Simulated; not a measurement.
# LuBe3: what a guessed cell relaxes into, part 2 of 2

Where does this trial cell of LuBe3 go when cell and atoms are let free?

DFT PBE, scalar-relativistic, plane waves, PAW. Earlier steps stand in the parts before.

## Step 4: Full relaxation

The end of the coarse run is made exact in the group found at a tolerance of 0.06 Å and reduced to its primitive cell.

Contents of input.yaml:

```yaml
crystal:
  lattice:
    - [0.0, 2.936197607, 2.936197607]
    - [2.936197607, 0.0, 2.936197607]
    - [2.936197607, 2.936197607, 0.0]
  atoms:
    - { symbol: Lu, position: [0.0, 0.0, 0.0] }
    - { symbol: Be, position: [0.5, 0.5, 0.5] }
    - { symbol: Be, position: [0.25, 0.25, 0.25] }
    - { symbol: Be, position: [0.75, 0.75, 0.75] }
basis:
  ecutwfc: 420
kpoints:
  mp_grid: { grid: [14, 14, 14] }
hamiltonian:
  xc: pbe
scf:
  occupations: { method: gaussian, width: 0.1 }
output:
  forces: true
  stress: true
  eigenvalues: true
  write_density: true
  write_potential: true
  elf: true
  volumetric_format: npy
relax:
  adjacent_minimum: "off"
  f_tol: 0.01
  max_steps: 80
  cell: { stress_tol: 0.05 }
```

Command:

```sh
> dft run input.yaml --threads 1 --pin off --max-ram 2560MiB --backend cpu --events-out ev --progress --plain --runs-dir out
```

The log of the run:

```text
Warning: RAYON_NUM_THREADS=1 ignored (pool sized by the plan → 1); use --threads N
Engine: dft, aarch64-unknown-linux-gnu
Pseudopotentials: kind: paw
Pseudopotential: Lu, paw, valence charge 25, recommended cutoff 420 eV (normal), Lu.paw
Pseudopotential: Be, paw, valence charge 2, recommended cutoff 420 eV (normal), Be.paw
Functional definition: PBE
  parameter kappa = 0.804
  parameter beta = 0.06672455060314922
  exchange = pbe_x(kappa = kappa, mu = beta*pi^2/3)
  correlation = pbe_c(beta = beta)
Crystal: 4 atoms, lattice volume = 50.627 Å³
Basis set: ecut = 420 eV, 965 PW (Γ), exchange–correlation on 60×60×60 points (8 copies of the dense FFT grid, shifted against one another)
Bands: 20, of which v1, the nominal top of the filled ones, is band 16 counted from 1 (15 counted from 0)
Symmetry: 48 space group operations
Space group: Fm-3m (ITA 225), of the structure as read, at distance tolerance 3.7e-5 Å
k-points: 104 of 2744
Non-local potential: Lu, projectors of the file, l = 0: 3, l = 1: 2, l = 2: 2, l = 3: 3
Non-local potential: Be, projectors of the file, l = 0: 2, l = 1: 2, l = 2: 1
PAW form: soft (Blöchl's): semilocal exchange-correlation on the pseudo side does not see the compensation charge
PAW one-centre angular grid: Lu, 590 points (default); XC on 64 Gauss nodes
PAW one-centre angular grid: Be, 110 points (default); XC on 64 Gauss nodes
Initial density: superposition of atomic densities (neutral atoms: chi_scale 0, normalization atom), corrected by the library's trained network
Initial wavefunctions: pseudopotential atomic-orbital guess
Functional: x = pbe(κ = 0.804, μ = 0.2195149727645171), c = pbe(β = 0.06672455060314922)
SCF iter   1: F=—  HF=-15010.126004 eV  |F-HF|=—  |Δ(HF+E_count)|=         —  Δρ=2.08e-3  dr2=3.68e-3  ethr=1.77e-3  ⟨swp⟩=6.1  Hψ=11686  notcnv=0
preconditioner: auto → Kerker (q_TF=auto, 2.514 Å⁻¹)  [metal: Δε(μ)=0.054 eV  Ē_g=11.424 eV  σ=0.100 eV  W_gap=0.29  n_scr=14 (ndim 8)  ℏωp=28.1 eV  f_vac=0.000  D(μ)=0.86/eV (n_scr^D=0)]
SCF iter   2: F=—  HF=-15010.123353 eV  |F-HF|=—  |Δ(HF+E_count)|=   2.65e-3  Δρ=1.21e-3  dr2=1.29e-3  ethr=1.19e-5  ⟨swp⟩=2.5  Hψ=4963  notcnv=0  defer=4
SCF iter   3: F=—  HF=-15010.123378 eV  |F-HF|=—  |Δ(HF+E_count)|=   2.53e-5  Δρ=6.01e-4  dr2=1.84e-4  ethr=4.17e-6  ⟨swp⟩=2.0  Hψ=3264  notcnv=0  defer=4
SCF iter   4: F=—  HF=-15010.123075 eV  |F-HF|=—  |Δ(HF+E_count)|=   3.03e-4  Δρ=3.01e-4  dr2=2.72e-5  ethr=5.94e-7  ⟨swp⟩=3.0  Hψ=4449  notcnv=0  defer=6
SCF iter   5: F=—  HF=-15010.123083 eV  |F-HF|=—  |Δ(HF+E_count)|=   7.59e-6  Δρ=1.16e-4  dr2=3.66e-6  ethr=8.77e-8  ⟨swp⟩=2.7  Hψ=4501  notcnv=0  defer=6
SCF iter   6: F=—  HF=-15010.123078 eV  |F-HF|=—  |Δ(HF+E_count)|=   4.66e-6  Δρ=5.73e-5  dr2=3.67e-7  ethr=1.18e-8  ⟨swp⟩=3.1  Hψ=4825  notcnv=0  defer=6
SCF iter   7: F=-15010.123079 eV  HF=-15010.123079 eV  |F-HF|=2.32e-9  |Δ(HF+E_count)|=   3.22e-7  Δρ=9.49e-6  dr2=2.20e-8  ethr=3.23e-10  ⟨swp⟩=14.8  Hψ=24051  notcnv=0
SCF 1 converged in 7 iterations: F = -15010.123079 eV  dr2 = 2.20e-8
relax step   1: F+E_penalty+E_count = -15010.12307854 eV  Δ(F+E_penalty+E_count) = +0.000e0 eV  max|allowed force component| = 7.228e-19 eV/Å  Δτ_max = 0.0000 Å  P = +0.180 GPa  Ω = 50.627 Å³  (7 SCF iters, dr2 threshold 1.00e-7 eV, accepted)
Crystal: 4 atoms, lattice volume = 50.772 Å³
Initial density: handed on by an earlier stage of this run
Initial wavefunctions: those handed on with the density
iter 1 solved again at ethr=1.49e-7 eV; its pass at ethr=3.10e-3 eV (dr2=4.61e-5 eV) is discarded
SCF iter   1: F=—  HF=-15010.123094 eV  |F-HF|=—  |Δ(HF+E_count)|=         —  Δρ=2.01e-4  dr2=2.16e-5  ethr=1.49e-7  ⟨swp⟩=3.0  Hψ=13893  notcnv=0
preconditioner: auto → Kerker (q_TF=auto, 2.513 Å⁻¹)  [metal: Δε(μ)=0.038 eV  Ē_g=11.460 eV  σ=0.100 eV  W_gap=0.21  n_scr=14 (ndim 8)  ℏωp=28.1 eV  f_vac=0.000  D(μ)=0.86/eV (n_scr^D=0)]
SCF iter   2: F=—  HF=-15010.123091 eV  |F-HF|=—  |Δ(HF+E_count)|=   2.33e-6  Δρ=4.96e-5  dr2=1.71e-6  ethr=6.97e-8  ⟨swp⟩=2.6  Hψ=4255  notcnv=0
SCF iter   3: F=—  HF=-15010.123088 eV  |F-HF|=—  |Δ(HF+E_count)|=   2.88e-6  Δρ=6.20e-5  dr2=2.82e-6  ethr=5.53e-9  ⟨swp⟩=3.1  Hψ=4539  notcnv=0
SCF iter   4: F=—  HF=-15010.123088 eV  |F-HF|=—  |Δ(HF+E_count)|=   8.47e-7  Δρ=1.73e-5  dr2=3.00e-7  ethr=5.53e-9  ⟨swp⟩=2.0  Hψ=3710  notcnv=0
SCF iter   5: F=-15010.123088 eV  HF=-15010.123088 eV  |F-HF|=2.61e-8  |Δ(HF+E_count)|=  4.17e-10  Δρ=7.23e-6  dr2=2.48e-8  ethr=2.60e-10  ⟨swp⟩=13.4  Hψ=23468  notcnv=0
SCF 2 converged in 5 iterations: F = -15010.123088 eV  dr2 = 2.48e-8
  Residual-converged pass: ⟨swp⟩=1.0  Hψ=2498  notcnv=0  max |occ|·‖R‖ = 7.0e-9 eV (tolerance 1.0e-8 eV)  dr2=2.48e-8  dr2_onsite=1.13e-8  max |Δocc| = 2.0e-11
relax step   2: F+E_penalty+E_count = -15010.12308761 eV  Δ(F+E_penalty+E_count) = -9.068e-6 eV  max|allowed force component| = 1.688e-17 eV/Å  Δτ_max = 0.0000 Å  P = -0.076 GPa  Ω = 50.772 Å³  energy of the carried Pulay correction = -3.725e-5 eV  (5 SCF iters, dr2 threshold 8.07e-8 eV, accepted)
Crystal: 4 atoms, lattice volume = 50.729 Å³
iter 1 solved again at ethr=1.13e-8 eV; its pass at ethr=3.10e-3 eV (dr2=3.50e-6 eV) is discarded
SCF iter   1: F=—  HF=-15010.123107 eV  |F-HF|=—  |Δ(HF+E_count)|=         —  Δρ=5.51e-5  dr2=1.60e-6  ethr=1.13e-8  ⟨swp⟩=3.0  Hψ=14057  notcnv=0
preconditioner: auto → Kerker (q_TF=auto, 2.513 Å⁻¹)  [metal: Δε(μ)=0.039 eV  Ē_g=11.454 eV  σ=0.100 eV  W_gap=0.22  n_scr=14 (ndim 8)  ℏωp=28.1 eV  f_vac=0.000  D(μ)=0.86/eV (n_scr^D=0)]
SCF iter   2: F=—  HF=-15010.123109 eV  |F-HF|=—  |Δ(HF+E_count)|=   2.42e-6  Δρ=1.26e-5  dr2=1.18e-7  ethr=5.16e-9  ⟨swp⟩=2.3  Hψ=3970  notcnv=0
SCF iter   3: F=—  HF=-15010.123109 eV  |F-HF|=—  |Δ(HF+E_count)|=   2.04e-7  Δρ=1.67e-5  dr2=2.04e-7  ethr=4.71e-11  ⟨swp⟩=12.9  Hψ=22667  notcnv=0
SCF iter   4: F=—  HF=-15010.123109 eV  |F-HF|=—  |Δ(HF+E_count)|=   5.92e-8  Δρ=4.88e-6  dr2=2.38e-8  ethr=3.82e-10  ⟨swp⟩=2.0  Hψ=3694  notcnv=0
SCF iter   5: F=-15010.123109 eV  HF=-15010.123109 eV  |F-HF|=2.86e-9  |Δ(HF+E_count)|=  8.40e-10  Δρ=1.77e-6  dr2=2.07e-9  ethr=4.71e-11  ⟨swp⟩=10.0  Hψ=16320  notcnv=0
SCF 3 converged in 5 iterations: F = -15010.123109 eV  dr2 = 2.07e-9
relax step   3: F+E_penalty+E_count = -15010.12310921 eV  Δ(F+E_penalty+E_count) = -2.161e-5 eV  max|allowed force component| = 1.193e-17 eV/Å  Δτ_max = 0.0000 Å  P = -0.001 GPa  Ω = 50.729 Å³  energy of the carried Pulay correction = -2.612e-5 eV  (5 SCF iters, dr2 threshold 1.46e-8 eV, accepted)
Initial wavefunctions: pseudopotential atomic-orbital guess (no wavefunctions were taken with the density)
iter 1 solved again at ethr=2.49e-8 eV; its pass at ethr=3.10e-3 eV (dr2=7.72e-6 eV) is discarded
SCF iter   1: F=—  HF=-15010.123134 eV  |F-HF|=—  |Δ(HF+E_count)|=         —  Δρ=2.55e-6  dr2=2.45e-9  ethr=2.49e-8  ⟨swp⟩=5.4  Hψ=21543  notcnv=0
preconditioner: auto → Kerker (q_TF=auto, 2.513 Å⁻¹)  [metal: Δε(μ)=0.039 eV  Ē_g=11.456 eV  σ=0.100 eV  W_gap=0.22  n_scr=14 (ndim 8)  ℏωp=28.1 eV  f_vac=0.000  D(μ)=0.86/eV (n_scr^D=0)]
SCF iter   2: F=—  HF=-15010.123137 eV  |F-HF|=—  |Δ(HF+E_count)|=   2.42e-6  Δρ=2.41e-6  dr2=1.79e-9  ethr=7.91e-12  ⟨swp⟩=4.0  Hψ=6169  notcnv=0
SCF iter   3: F=—  HF=-15010.123137 eV  |F-HF|=—  |Δ(HF+E_count)|=   1.23e-9  Δρ=1.22e-6  dr2=4.69e-10  ethr=5.76e-12  ⟨swp⟩=3.1  Hψ=4555  notcnv=0
SCF iter   4: F=-15010.123137 eV  HF=-15010.123137 eV  |F-HF|=2.18e-11  |Δ(HF+E_count)|=  1.09e-11  Δρ=2.45e-7  dr2=3.30e-11  ethr=1.00e-12  ⟨swp⟩=8.1  Hψ=16268  notcnv=0
SCF 4 converged in 4 iterations: F = -15010.123137 eV  dr2 = 3.30e-11
relax step   4: F+E_penalty+E_count = -15010.12313676 eV  Δ(F+E_penalty+E_count) = -2.754e-5 eV  max|allowed force component| = 1.211e-17 eV/Å  Δτ_max = 0.0000 Å  P = -0.000 GPa  Ω = 50.729 Å³  stress off target by 3.54e-5 GPa  SCF on the basis re-selected at this cell (its energy is not comparable with the rows above)  (4 SCF iters)
basis re-selected at this cell: Δ(F+E_penalty+E_count) = -2.754e-5 eV, ΔP = +0.001 GPa vs the last step (what re-selecting the basis moved, of the pressure what is left beyond the Pulay correction that the steps carried, after the strain that the cell walked since its last selection, with what the two solves' SCF thresholds leave and, on support functions, any second-order correction that the steps lacked; it is no measure of the basis error at this ecutwfc). This SCF's stress stands 3.54e-5 GPa from its target on what of the cell is left free (relax.cell.stress_tol is 5.00e-2 GPa) and its largest allowed force component is 1.21e-17 eV/Å (relax.f_tol is 1.00e-2 eV/Å): within both
SCF converged after 4 iterations
Free energy (F): -15010.123137 eV
Harris-Foulkes:  -15010.123137 eV  (|F-HF|=2.18e-11)
Internal energy: -15010.118824 eV  (E = F + TS)
E sigma→0 (E₀):  -15010.120980 eV
Entropy (-TS):   -0.004313 eV (-1.078 meV/atom)
Fermi energy:    11.247452 eV
--- Per-component energies (eV) ---
  E_band       = -5.825050
  E_kinetic    = 482.069616
  E_local      = -7527.192281  (includes V_loc(G=0)·N_el)
  E_nonlocal   = 587.289578
  E_hartree    = 3213.070917
  E_xc         = -278.021041
  E_vxc        = -321.513531  (∫ρ·V_xc dr)
  E_paw        = -7552.561020  (= ΣΔE_a)
  E_vpaw       = 347.379560  (= ΣTr[D̂ρ^β])
  E_aug_tail   = 0.000027  (compensation charges beyond the density's cutoff)
  E_ewald      = -3934.774620
  E_smearing   = -0.004313  (= −TS)
  E_closure    = -0.000000  (closes the sum)
  Σ components = -15010.123137   (vs F -15010.123137, Δ=0.00e0)
--- Forces (eV/Å), atoms counted from 1 ---
  atom   1  Lu    -0.00000000     0.00000000     0.00000000
  atom   2  Be     0.00000000    -0.00000000     0.00000000
  atom   3  Be    -0.00000000    -0.00000000    -0.00000000
  atom   4  Be     0.00000000     0.00000000     0.00000000
  max |Σ_I F_I| component: 1.73e-18 eV/Å
--- Stress (GPa, compression-positive) ---
       -0.000035      -0.000000      -0.000000
       -0.000000      -0.000035      -0.000000
       -0.000000      -0.000000      -0.000035
  P = ⅓ Tr σ = -0.0000 GPa (-0.000 kbar)
--- Band table (eV; the first three rows and the last of 104) ---
  k-point 0: bands = ["-44.0290", "-14.7961", "-14.7961", "-14.7961", "2.8119", "6.9850", "7.0126", "7.0126", "7.0126", "7.0746", "7.0746", "7.0746", "9.7370", "9.7370", "9.7370", "13.5390", "13.5390", "13.5390", "13.7975", "13.7975"]
  k-point 1: bands = ["-44.0289", "-14.8015", "-14.7969", "-14.7969", "2.8844", "6.9861", "7.0126", "7.0143", "7.0143", "7.0717", "7.0717", "7.0746", "9.5778", "9.7649", "9.7649", "12.9159", "12.9159", "13.6157", "14.5723", "14.5723"]
  k-point 2: bands = ["-44.0286", "-14.8167", "-14.7993", "-14.7993", "3.0986", "6.9891", "7.0125", "7.0191", "7.0191", "7.0643", "7.0643", "7.0748", "9.1679", "9.8217", "9.8217", "12.3890", "12.3890", "13.7488", "15.5688", "15.5688"]
  k-point 103: bands = ["-44.0261", "-14.8746", "-14.8624", "-14.8413", "6.7026", "6.9586", "7.0197", "7.0219", "7.0293", "7.0408", "7.0474", "7.0777", "7.6396", "7.8356", "8.0589", "11.8359", "12.7304", "14.2565", "14.3516", "16.3177"]
--- Relaxed structure (3 steps of the walk, 3 accepted, 1 SCFs on fresh bases) ---
  F+E_penalty+E_count = -15010.12313676 eV   max|allowed force component| = 1.211e-17 eV/Å   (the final SCF, on the basis selected at the relaxed cell)
  cell:  # Å, volume = 50.7290 Å³
    - [-5.843754800227129e-34, 2.9381592971286823, 2.9381592971286823]
    - [2.9381592971286823, -2.866146768503769e-34, 2.9381592971286823]
    - [2.9381592971286823, 2.9381592971286823, -8.120749177427344e-35]
  atoms:
    - { symbol: Lu, position: [-2.1575802452832432e-35, 2.2029861003306857e-35, -7.820254427196832e-36] }
    - { symbol: Be, position: [0.5, 0.5, 0.5] }
    - { symbol: Be, position: [0.25, 0.25, 0.25] }
    - { symbol: Be, position: [0.7499999999999999, 0.7499999999999999, 0.7499999999999999] }
```

Wall time 26 s (1 thread of Arm Neoverse V2, shared host); peak memory 0.4 GiB.

Relaxation path:

| step | energy from step 1 (eV/cell) | largest force component (eV/Å) | pressure (GPa) | volume (Å³) |
| --- | --- | --- | --- | --- |
| 1 | 0.0000 | 0.0000 | 0.18 | 50.63 |
| 2 | 0.0000 | 0.0000 | -0.08 | 50.77 |
| 3 | 0.0000 | 0.0000 | 0.00 | 50.73 |
| 4 | -0.0001 | 0.0000 | 0.00 | 50.73 |

Step 1 is the start. Step 4 repeats the geometry before it on a plane-wave basis chosen anew for that cell, so its energy need not be comparable with the rows above.

Lengths and angles in the start's conventional setting:

|  | before | after | change |
| --- | --- | --- | --- |
| a (Å) | 5.872 | 5.876 | +0.1 % |
| b (Å) | 5.872 | 5.876 | +0.1 % |
| c (Å) | 5.872 | 5.876 | +0.1 % |
| volume (Å³/atom) | 12.66 | 12.68 | +0.2 % |
| shortest distance (Å) | 2.543 | 2.545 | +0.1 % |
| space group (0.01 Å) | Fm-3m | Fm-3m | same |

The run keeps the 48 symmetry operations of the start, so it could not have lowered the symmetry.

The maps below are laid out on this run's own conventional cell (a, b, c = 5.876, 5.876, 5.876 Å).

Density in a lattice plane of the grid's cell (edges 5.88 and 5.88 Å, at 0.000 of the third edge), which holds Lu and Be.

Values in e/Å³, 12 rows by 12 columns:
```
13.19  4.34  0.38  0.17  0.19  0.20  0.17  0.20  0.19  0.17  0.38  4.34
 0.64  0.38  0.20  0.18  0.19  0.19  0.18  0.19  0.19  0.18  0.20  0.38
 0.17  0.17  0.18  0.19  0.18  0.17  0.17  0.17  0.18  0.19  0.18  0.17
 0.18  0.19  0.19  0.18  0.20  0.38  0.64  0.38  0.20  0.18  0.19  0.19
 0.17  0.20  0.19  0.17  0.38  4.34 13.19  4.34  0.38  0.17  0.19  0.20
 0.06  0.17  0.18  0.17  0.64 13.19 47.34 13.19  0.64  0.17  0.18  0.17
 0.17  0.20  0.19  0.17  0.38  4.34 13.19  4.34  0.38  0.17  0.19  0.20
 0.18  0.19  0.19  0.18  0.20  0.38  0.64  0.38  0.20  0.18  0.19  0.19
 0.17  0.17  0.18  0.19  0.18  0.17  0.17  0.17  0.18  0.19  0.18  0.17
 0.64  0.38  0.20  0.18  0.19  0.19  0.18  0.19  0.19  0.18  0.20  0.38
13.19  4.34  0.38  0.17  0.19  0.20  0.17  0.20  0.19  0.17  0.38  4.34
47.34 13.19  0.64  0.17  0.18  0.17  0.06  0.17  0.18  0.17  0.64 13.19
```
Columns run along the first of these edges and rows up along the second, over one cell in 12 and 12 even steps from the bottom left corner. Atoms in the plane (fractional): Lu at (0.00, 0.00), Lu at (0.50, 0.50), Be at (0.00, 0.50), Be at (0.50, 1.00).

ELF in the same plane.

Values, 12 rows by 12 columns:
```
0.85 0.75 0.17 0.27 0.56 0.34 0.09 0.34 0.56 0.27 0.17 0.75
0.31 0.17 0.17 0.53 0.65 0.56 0.46 0.56 0.65 0.53 0.17 0.17
0.17 0.27 0.53 0.67 0.53 0.27 0.17 0.27 0.53 0.67 0.53 0.27
0.46 0.56 0.65 0.53 0.17 0.17 0.31 0.17 0.17 0.53 0.65 0.56
0.09 0.34 0.56 0.27 0.17 0.75 0.85 0.75 0.17 0.27 0.56 0.34
0.00 0.09 0.46 0.17 0.31 0.85 0.79 0.85 0.31 0.17 0.46 0.09
0.09 0.34 0.56 0.27 0.17 0.75 0.85 0.75 0.17 0.27 0.56 0.34
0.46 0.56 0.65 0.53 0.17 0.17 0.31 0.17 0.17 0.53 0.65 0.56
0.17 0.27 0.53 0.67 0.53 0.27 0.17 0.27 0.53 0.67 0.53 0.27
0.31 0.17 0.17 0.53 0.65 0.56 0.46 0.56 0.65 0.53 0.17 0.17
0.85 0.75 0.17 0.27 0.56 0.34 0.09 0.34 0.56 0.27 0.17 0.75
0.79 0.85 0.31 0.17 0.46 0.09 0.00 0.09 0.46 0.17 0.31 0.85
```
Columns run along the first of these edges and rows up along the second, over one cell in 12 and 12 even steps from the bottom left corner. Atoms in the plane (fractional): Lu at (0.00, 0.00), Lu at (0.50, 0.50), Be at (0.00, 0.50), Be at (0.50, 1.00).

Both are smooth fields of the valence electrons: close to the nuclei they are not physical.

Outside the cores ELF peaks at 0.73 on the Be–Be line, 1.2 Å from Be.

## Step 5: Changing settings: occupations.method methfessel_paxton, occupations.width 0.025

input.yaml: that of step 4 with these lines changed.

```diff
@@ -17,11 +17,7 @@
 scf:
-  occupations: { method: gaussian, width: 0.1 }
+  occupations: { method: methfessel_paxton, width: 0.025 }
 output:
   forces: true
+  eigenvalues: true
   stress: true
-  eigenvalues: true
-  write_density: true
-  write_potential: true
-  elf: true
-  volumetric_format: npy
 relax:
```

Command:

```sh
> dft run input.yaml --threads 1 --pin off --max-ram 2560MiB --backend cpu --events-out ev --progress --plain --runs-dir out
```

The log of the run (excerpt; [...] marks lines left out):

```text
Warning: RAYON_NUM_THREADS=1 ignored (pool sized by the plan → 1); use --threads N
[...]
[... 4 set-up lines as earlier in the session ...]
[...]
Crystal: 4 atoms, lattice volume = 50.627 Å³
Basis set: ecut = 420 eV, 965 PW (Γ), exchange–correlation on 60×60×60 points (8 copies of the dense FFT grid, shifted against one another)
Bands: 20, of which v1, the nominal top of the filled ones, is band 16 counted from 1 (15 counted from 0)
[... 2 set-up lines as earlier in the session ...]
k-points: 104 of 2744
[...]
SCF iter   1: F=—  HF=-15010.123839 eV  |F-HF|=—  |Δ(HF+E_count)|=         —  Δρ=2.07e-3  dr2=3.58e-3  ethr=1.77e-3  ⟨swp⟩=6.5  Hψ=12170  notcnv=0
[...]
       -0.000000      -0.000000       0.000039
  P = ⅓ Tr σ = 0.0000 GPa (0.000 kbar)
--- Band table (eV; the first three rows and the last of 104) ---
  k-point 0: bands = ["-44.0241", "-14.7913", "-14.7913", "-14.7913", "2.8143", "6.9894", "7.0173", "7.0173", "7.0173", "7.0792", "7.0792", "7.0792", "9.7397", "9.7397", "9.7397", "13.5428", "13.5428", "13.5428", "13.8015", "13.8015"]
[...]
--- Relaxed structure (3 steps of the walk, 3 accepted, 1 SCFs on fresh bases) ---
  F+E_penalty+E_count = -15010.12105172 eV   max|allowed force component| = 1.207e-17 eV/Å   (the final SCF, on the basis selected at the relaxed cell)
  cell:  # Å, volume = 50.7154 Å³
    - [-1.353458196237891e-34, 2.937896460509581, 2.937896460509581]
    - [2.937896460509581, 6.528445417147476e-35, 2.937896460509581]
    - [2.937896460509581, 2.937896460509581, 4.139989776727668e-35]
  atoms:
    - { symbol: Lu, position: [-9.863352592491665e-36, 1.5513232555076735e-35, 8.643632418697095e-36] }
    - { symbol: Be, position: [0.5, 0.5, 0.5] }
    - { symbol: Be, position: [0.25, 0.25, 0.25] }
    - { symbol: Be, position: [0.75, 0.75, 0.75] }
```

Run time: 22 s. Hardware: 1 thread of Arm Neoverse V2, shared host; peak memory 0.4 GiB.

```tsv
run	ending	energy change	pressure (GPa)	gap (eV)	force (eV/Å)	cycles	time
step 4	converged	0	0.0	0.00	0.00	-	26 s
variant	converged	0.0 meV/atom (σ→0)	0.0	0.00	0.00	19	22 s
```

Changing the smearing leaves the energy as it was (0.0 meV/atom).

## Step 6: Results

What follows sums up all 2 parts. Changes of volume or cell count from the first structure of part 1.

| quantity | value |
| --- | --- |
| symmetry at the end (tolerance 0.05 Å) | space group Fm-3m (No. 225) |
| conventional cell | a = 5.876 Å, b = 5.876 Å, c = 5.876 Å, α = 90.00°, β = 90.00°, γ = 90.00° |
| volume | 12.68 Å³/atom |
| energy over the elements | +0.15 eV/atom |
| gap on the mesh | none (metal) |

In words: The space group Fm-3m (No. 225) is kept, and the volume per atom shrinks by 9.9 % from the first guess. With a positive formation energy it can't be a ground state. No finished test with a distortion of lower symmetry is shown, so the end may be a saddle point. Spin-orbit coupling is left out for Lu.
